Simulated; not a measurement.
# Cu27O2 slab: levels of theory, part 2 of 2

Aim: for Cu27O2 slab, compare levels of theory; the runs are single point and relaxing the atoms.

DFT RPBE, scalar-relativistic, plane waves, PAW, and further levels as typed in the inputs.

## 4. Relaxing the atoms: PBE

input.yaml

```yaml
crystal:
  lattice:
    - [7.668573042, 0.0, 0.0]
    - [3.834286521, 6.6411790651, 0.0]
    - [0.0, 0.0, 21.1742424462]
  atoms:
    - { symbol: Cu, position: [0.1111111111, 0.1111111111, 0.4014311266] }
    - { symbol: Cu, position: [0.4444444444, 0.1111111111, 0.4014311266] }
    - { symbol: Cu, position: [0.7777777778, 0.1111111111, 0.4014311266] }
    - { symbol: Cu, position: [0.1111111111, 0.4444444444, 0.4014311266] }
    - { symbol: Cu, position: [0.4444444444, 0.4444444444, 0.4014311266] }
    - { symbol: Cu, position: [0.7777777778, 0.4444444444, 0.4014311266] }
    - { symbol: Cu, position: [0.1111111111, 0.7777777778, 0.4014311266] }
    - { symbol: Cu, position: [0.4444444444, 0.7777777778, 0.4014311266] }
    - { symbol: Cu, position: [0.7777777778, 0.7777777778, 0.4014311266] }
    - { symbol: Cu, position: [-0.1111111111, 0.2222222222, 0.5] }
    - { symbol: Cu, position: [0.2222222222, 0.2222222222, 0.5] }
    - { symbol: Cu, position: [0.5555555556, 0.2222222222, 0.5] }
    - { symbol: Cu, position: [-0.1111111111, 0.5555555556, 0.5] }
    - { symbol: Cu, position: [0.2222222222, 0.5555555556, 0.5] }
    - { symbol: Cu, position: [0.5555555556, 0.5555555556, 0.5] }
    - { symbol: Cu, position: [-0.1111111111, 0.8888888889, 0.5] }
    - { symbol: Cu, position: [0.2222222222, 0.8888888889, 0.5] }
    - { symbol: Cu, position: [0.5555555556, 0.8888888889, 0.5] }
    - { symbol: Cu, position: [0.0, 0.0, 0.5985688734] }
    - { symbol: Cu, position: [0.3333333333, 0.0, 0.5985688734] }
    - { symbol: Cu, position: [0.6666666667, 0.0, 0.5985688734] }
    - { symbol: Cu, position: [0.0, 0.3333333333, 0.5985688734] }
    - { symbol: Cu, position: [0.3333333333, 0.3333333333, 0.5985688734] }
    - { symbol: Cu, position: [0.6666666667, 0.3333333333, 0.5985688734] }
    - { symbol: Cu, position: [0.0, 0.6666666667, 0.5985688734] }
    - { symbol: Cu, position: [0.3333333333, 0.6666666667, 0.5985688734] }
    - { symbol: Cu, position: [0.6666666667, 0.6666666667, 0.5985688734] }
    - { symbol: O, position: [0.417846515, 0.3333333333, 0.721359571], spin: 1.0 }
    - { symbol: O, position: [0.582153485, 0.3333333333, 0.721359571], spin: 1.0 }
magnetization:
  spin_polarized: true
scf:
  occupations: { method: gaussian, width: 0.1 }
output:
  forces: true
  populations: true
hamiltonian:
  xc: pbe
kpoints:
  mp_grid: { grid: [3, 3, 1] }
efield:
  axis: 3
  dipole_correction: true
relax:
  f_tol: 0.02
  max_steps: 15
  constraints:
    - { sites: [0, 1, 2, 3, 4, 5, 6, 7, 8, 9, 10, 11, 12, 13, 14, 15, 16, 17, 18, 19, 20, 21, 22, 23, 24, 25, 26] }
    - { site: 27, fix: z }
    - { site: 28, fix: z }
  escape_saddle: false
```

Command:

```bash
$ dft run input.yaml --threads 8 --pin off --max-ram 24576MiB --backend cpu --events-out ev --progress --plain --runs-dir out
```

What it wrote (excerpt; [...] marks lines left out):

```text
Warning: RAYON_NUM_THREADS=8 ignored (pool sized by the plan → 8); use --threads N
[...]
Pseudopotentials: kind: paw
Pseudopotential: Cu, paw, valence charge 19, recommended cutoff 420 eV (normal), Cu.paw
Pseudopotential: O, paw, valence charge 6, recommended cutoff 420 eV (normal), O.paw
Functional definition: PBE
[...]
Crystal: 29 atoms, lattice volume = 1078.370 Å³
Basis set: ecut = 420 eV, 21041 PW (Γ), exchange–correlation on 108×108×288 points (8 copies of the dense FFT grid, shifted against one another)
Bands: 317, of which v1, the nominal top of the filled ones, is band 263 counted from 1 (262 counted from 0)
Symmetry: 2 space group operations
k-points: 4 of 9 (time reversal used)
[...]
Starting moments: Σ|m| = 2 μB on 2 of 29 sites
[...]
     0     Cu     18.8673    -0.0270
     1     Cu     18.8656    -0.0177
     2     Cu     18.8656    -0.0177
     3     Cu     18.8628    -0.0173
     4     Cu     18.8728    -0.0277
     5     Cu     18.8628    -0.0173
     6     Cu     18.8625    -0.0191
     7     Cu     18.8625    -0.0191
     8     Cu     18.8620    -0.0246
     9     Cu     18.8475    -0.0074
    10     Cu     18.8475    -0.0074
    11     Cu     18.8379    -0.0057
    12     Cu     18.8493    -0.0045
    13     Cu     18.8459    -0.0072
    14     Cu     18.8459    -0.0072
    15     Cu     18.8514    -0.0060
    16     Cu     18.8507    -0.0035
    17     Cu     18.8514    -0.0060
    18     Cu     18.8598    -0.0235
    19     Cu     18.8598    -0.0235
    20     Cu     18.8679    -0.0173
    21     Cu     18.8653    -0.0106
    22     Cu     18.8239    -0.0270
    23     Cu     18.8239    -0.0270
    24     Cu     18.8584    -0.0217
    25     Cu     18.8682    -0.0171
    26     Cu     18.8584    -0.0217
    27      O      6.0559     0.8377
    28      O      6.0559     0.8377
  spilling = 0.007221 (of n_electrons = 525.000000)
```

It took 2 min on 8 threads of Intel Xeon Platinum 8375C at 2.90GHz (Ice Lake), shared host; peak memory 12 GiB.

The steps of the relaxation:

| step | E - E(step 1) (eV/cell) | largest force component (eV/Å) |
| --- | --- | --- |
| 1 | 0.0000 | 0.5531 |
| 2 | -0.0025 | 0.2670 |
| 3 | -0.0033 | 0.0087 |
| 4 | -0.0033 | 0.0085 |

Step 1 is the start.

Atoms 1, 2, 3, 4, 5, 6, 7, 8, 9, 10, 11, 12, 13, 14, 15, 16, 17, 18, 19, 20, 21, 22, 23, 24, 25, 26, 27, counted from 1, stay fixed.

Per atom:

```tsv
atom	moment in the atom's sphere (μB)	Löwdin electrons
Cu1	-0.02	18.87
Cu2	-0.01	18.87
Cu3	-0.01	18.87
Cu4	-0.01	18.86
Cu5	-0.02	18.87
Cu6	-0.01	18.86
Cu7	-0.01	18.86
Cu8	-0.01	18.86
Cu9	-0.02	18.86
Cu10	-0.01	18.85
Cu11	-0.01	18.85
Cu12	0.00	18.84
Cu13	-0.01	18.85
Cu14	-0.01	18.85
Cu15	-0.01	18.85
Cu16	-0.01	18.85
Cu17	0.00	18.85
Cu18	-0.01	18.85
Cu19	-0.02	18.86
Cu20	-0.02	18.86
Cu21	-0.01	18.87
Cu22	-0.01	18.87
Cu23	-0.01	18.82
Cu24	-0.01	18.82
Cu25	-0.01	18.86
Cu26	-0.01	18.87
Cu27	-0.01	18.86
O28	0.48	6.06
O29	0.48	6.06
```

The Löwdin counts miss 3.79 of the 525 electrons, which the atomic orbitals do not span, so they are no charges.

## 5. Single point: RPBE

It takes the final geometry of step 4.

Edit input.yaml of step 4 so:

```diff
@@ -10,3 +10,3 @@
     - { symbol: Cu, position: [0.1111111111, 0.4444444444, 0.4014311266] }
-    - { symbol: Cu, position: [0.4444444444, 0.4444444444, 0.4014311266] }
+    - { symbol: Cu, position: [0.4444444445, 0.4444444444, 0.4014311266] }
     - { symbol: Cu, position: [0.7777777778, 0.4444444444, 0.4014311266] }
@@ -33,4 +33,4 @@
     - { symbol: Cu, position: [0.6666666667, 0.6666666667, 0.5985688734] }
-    - { symbol: O, position: [0.417846515, 0.3333333333, 0.721359571], spin: 1.0 }
-    - { symbol: O, position: [0.582153485, 0.3333333333, 0.721359571], spin: 1.0 }
+    - { symbol: O, position: [0.4182239697, 0.3341242679, 0.721359571], spin: 1.0 }
+    - { symbol: O, position: [0.5809850957, 0.3341242679, 0.721359571], spin: 1.0 }
 magnetization:
@@ -43,3 +43,3 @@
 hamiltonian:
-  xc: pbe
+  xc: rpbe
 kpoints:
@@ -49,9 +49 @@
   dipole_correction: true
-relax:
-  f_tol: 0.02
-  max_steps: 15
-  constraints:
-    - { sites: [0, 1, 2, 3, 4, 5, 6, 7, 8, 9, 10, 11, 12, 13, 14, 15, 16, 17, 18, 19, 20, 21, 22, 23, 24, 25, 26] }
-    - { site: 27, fix: z }
-    - { site: 28, fix: z }
-  escape_saddle: false
```

Command:

```bash
$ dft run input.yaml --threads 8 --pin off --max-ram 24576MiB --backend cpu --events-out ev --progress --plain --runs-dir out
```

What it wrote (excerpt; [...] marks lines left out):

```text
Warning: RAYON_NUM_THREADS=8 ignored (pool sized by the plan → 8); use --threads N
[...]
[... 4 set-up lines as earlier in the session ...]
[...]
Crystal: 29 atoms, lattice volume = 1078.370 Å³
Basis set: ecut = 420 eV, 21041 PW (Γ), exchange–correlation on 108×108×288 points (8 copies of the dense FFT grid, shifted against one another)
Bands: 317, of which v1, the nominal top of the filled ones, is band 263 counted from 1 (262 counted from 0)
[... 1 set-up line as earlier in the session ...]
k-points: 4 of 9 (time reversal used)
[...]
Starting moments: Σ|m| = 2 μB on 2 of 29 sites
[...]
     0     Cu     18.8670    -0.0289
     1     Cu     18.8653    -0.0200
     2     Cu     18.8653    -0.0200
     3     Cu     18.8624    -0.0195
     4     Cu     18.8728    -0.0299
     5     Cu     18.8624    -0.0195
     6     Cu     18.8621    -0.0213
     7     Cu     18.8621    -0.0213
     8     Cu     18.8616    -0.0265
     9     Cu     18.8462    -0.0082
    10     Cu     18.8462    -0.0082
    11     Cu     18.8365    -0.0066
    12     Cu     18.8484    -0.0052
    13     Cu     18.8445    -0.0080
    14     Cu     18.8445    -0.0080
    15     Cu     18.8502    -0.0068
    16     Cu     18.8497    -0.0043
    17     Cu     18.8502    -0.0068
    18     Cu     18.8597    -0.0255
    19     Cu     18.8597    -0.0255
    20     Cu     18.8670    -0.0201
    21     Cu     18.8653    -0.0131
    22     Cu     18.8218    -0.0299
    23     Cu     18.8218    -0.0299
    24     Cu     18.8584    -0.0237
    25     Cu     18.8672    -0.0199
    26     Cu     18.8584    -0.0237
    27      O      6.0592     0.8387
    28      O      6.0592     0.8387
  spilling = 0.007248 (of n_electrons = 525.000000)
```

It took 79 s on 8 threads of Intel Xeon Platinum 8375C at 2.90GHz (Ice Lake), shared host; peak memory 9.8 GiB.

Site by site:

```tsv
atom	moment in the atom's sphere (μB)	Löwdin electrons
Cu1	-0.02	18.87
Cu2	-0.01	18.87
Cu3	-0.01	18.87
Cu4	-0.01	18.86
Cu5	-0.02	18.87
Cu6	-0.01	18.86
Cu7	-0.01	18.86
Cu8	-0.01	18.86
Cu9	-0.02	18.86
Cu10	-0.01	18.85
Cu11	-0.01	18.85
Cu12	-0.01	18.84
Cu13	-0.01	18.85
Cu14	-0.01	18.84
Cu15	-0.01	18.84
Cu16	-0.01	18.85
Cu17	-0.01	18.85
Cu18	-0.01	18.85
Cu19	-0.02	18.86
Cu20	-0.02	18.86
Cu21	-0.01	18.87
Cu22	-0.02	18.87
Cu23	-0.01	18.82
Cu24	-0.01	18.82
Cu25	-0.02	18.86
Cu26	-0.01	18.87
Cu27	-0.02	18.86
O28	0.48	6.06
O29	0.48	6.06
```

The Löwdin counts miss 3.81 of the 525 electrons, which the atomic orbitals do not span, so they are no charges.

## 6. Single point: r2SCAN

It takes the final geometry of step 4.

Edit input.yaml of step 5 so:

```diff
@@ -43,3 +43,3 @@
 hamiltonian:
-  xc: rpbe
+  xc: r2scan
 kpoints:
```

Command:

```bash
$ dft run input.yaml --threads 8 --pin off --max-ram 24576MiB --backend cpu --events-out ev --progress --plain --runs-dir out
```

What it wrote (excerpt; [...] marks lines left out):

```text
Warning: RAYON_NUM_THREADS=8 ignored (pool sized by the plan → 8); use --threads N
[...]
[... 1 set-up line as earlier in the session ...]
Pseudopotential: Cu, paw, valence charge 19, recommended cutoff 500 eV (meta_gga), Cu.paw
Pseudopotential: O, paw, valence charge 6, recommended cutoff 500 eV (meta_gga), O.paw
Functional definition: r2SCAN
[...]
Crystal: 29 atoms, lattice volume = 1078.370 Å³
Basis set: ecut = 500 eV, 27293 PW (Γ), exchange–correlation on 240×240×640 points (64 copies of the dense FFT grid, shifted against one another)
Bands: 317, of which v1, the nominal top of the filled ones, is band 263 counted from 1 (262 counted from 0)
[... 1 set-up line as earlier in the session ...]
k-points: 4 of 9 (time reversal used)
[...]
Starting moments: Σ|m| = 2 μB on 2 of 29 sites
[...]
spin=Collinear: LDOS preconditioning applied to the charge; magnetization (m = ρ↑ − ρ↓) channel mixes plain (no charge-response kernel on spin).
[...]
     0     Cu     18.8711    -0.0364
     1     Cu     18.8675    -0.0273
     2     Cu     18.8675    -0.0273
     3     Cu     18.8642    -0.0265
     4     Cu     18.8768    -0.0381
     5     Cu     18.8642    -0.0265
     6     Cu     18.8635    -0.0279
     7     Cu     18.8635    -0.0279
     8     Cu     18.8659    -0.0338
     9     Cu     18.8461    -0.0103
    10     Cu     18.8461    -0.0103
    11     Cu     18.8368    -0.0085
    12     Cu     18.8497    -0.0072
    13     Cu     18.8443    -0.0100
    14     Cu     18.8443    -0.0100
    15     Cu     18.8509    -0.0088
    16     Cu     18.8509    -0.0061
    17     Cu     18.8509    -0.0088
    18     Cu     18.8644    -0.0322
    19     Cu     18.8644    -0.0322
    20     Cu     18.8736    -0.0269
    21     Cu     18.8708    -0.0198
    22     Cu     18.8252    -0.0367
    23     Cu     18.8252    -0.0367
    24     Cu     18.8632    -0.0304
    25     Cu     18.8737    -0.0268
    26     Cu     18.8632    -0.0304
    27      O      6.0454     0.8729
    28      O      6.0454     0.8729
  spilling = 0.007165 (of n_electrons = 525.000000)
```

It took 2.1 min on 8 threads of Intel Xeon Platinum 8375C at 2.90GHz (Ice Lake), shared host; peak memory 14 GiB.

Site by site:

```tsv
atom	moment in the atom's sphere (μB)	Löwdin electrons
Cu1	-0.02	18.87
Cu2	-0.02	18.87
Cu3	-0.02	18.87
Cu4	-0.02	18.86
Cu5	-0.02	18.88
Cu6	-0.02	18.86
Cu7	-0.02	18.86
Cu8	-0.02	18.86
Cu9	-0.02	18.87
Cu10	-0.01	18.85
Cu11	-0.01	18.85
Cu12	-0.01	18.84
Cu13	-0.01	18.85
Cu14	-0.01	18.84
Cu15	-0.01	18.84
Cu16	-0.01	18.85
Cu17	-0.01	18.85
Cu18	-0.01	18.85
Cu19	-0.02	18.86
Cu20	-0.02	18.86
Cu21	-0.02	18.87
Cu22	-0.02	18.87
Cu23	-0.01	18.82
Cu24	-0.01	18.82
Cu25	-0.02	18.86
Cu26	-0.02	18.87
Cu27	-0.02	18.86
O28	0.53	6.05
O29	0.53	6.05
```

The Löwdin counts miss 3.76 of the 525 electrons, which the atomic orbitals do not span, so they are no charges.

## 7. Results

The summary covers parts 1 to 2.

| step | level | energy above the lowest (eV) | gap on the mesh (eV) | moment (μB/cell) | largest site moment (μB) | time |
| --- | --- | --- | --- | --- | --- | --- |
| 2 | RPBE | 0.000 | 0.00 | 0.89 | 0.39 | 64 s |
| 3 | r2SCAN | 0.000 | 0.00 | 0.98 | 0.45 | 2.1 min |
| 4 | PBE | n/a | 0.00 | 1.17 | 0.48 | 2 min |
| 5 | RPBE | 0.068 | 0.00 | 1.11 | 0.48 | 79 s |
| 6 | r2SCAN | 0.137 | 0.00 | 1.00 | 0.53 | 2.1 min |

Energies compare only among runs of one formula, size, charge, level and basis; each such set counts from its lowest member.

All levels find no gap on the mesh. Other magnetic orders or occupations could lie lower; they were not searched in full.
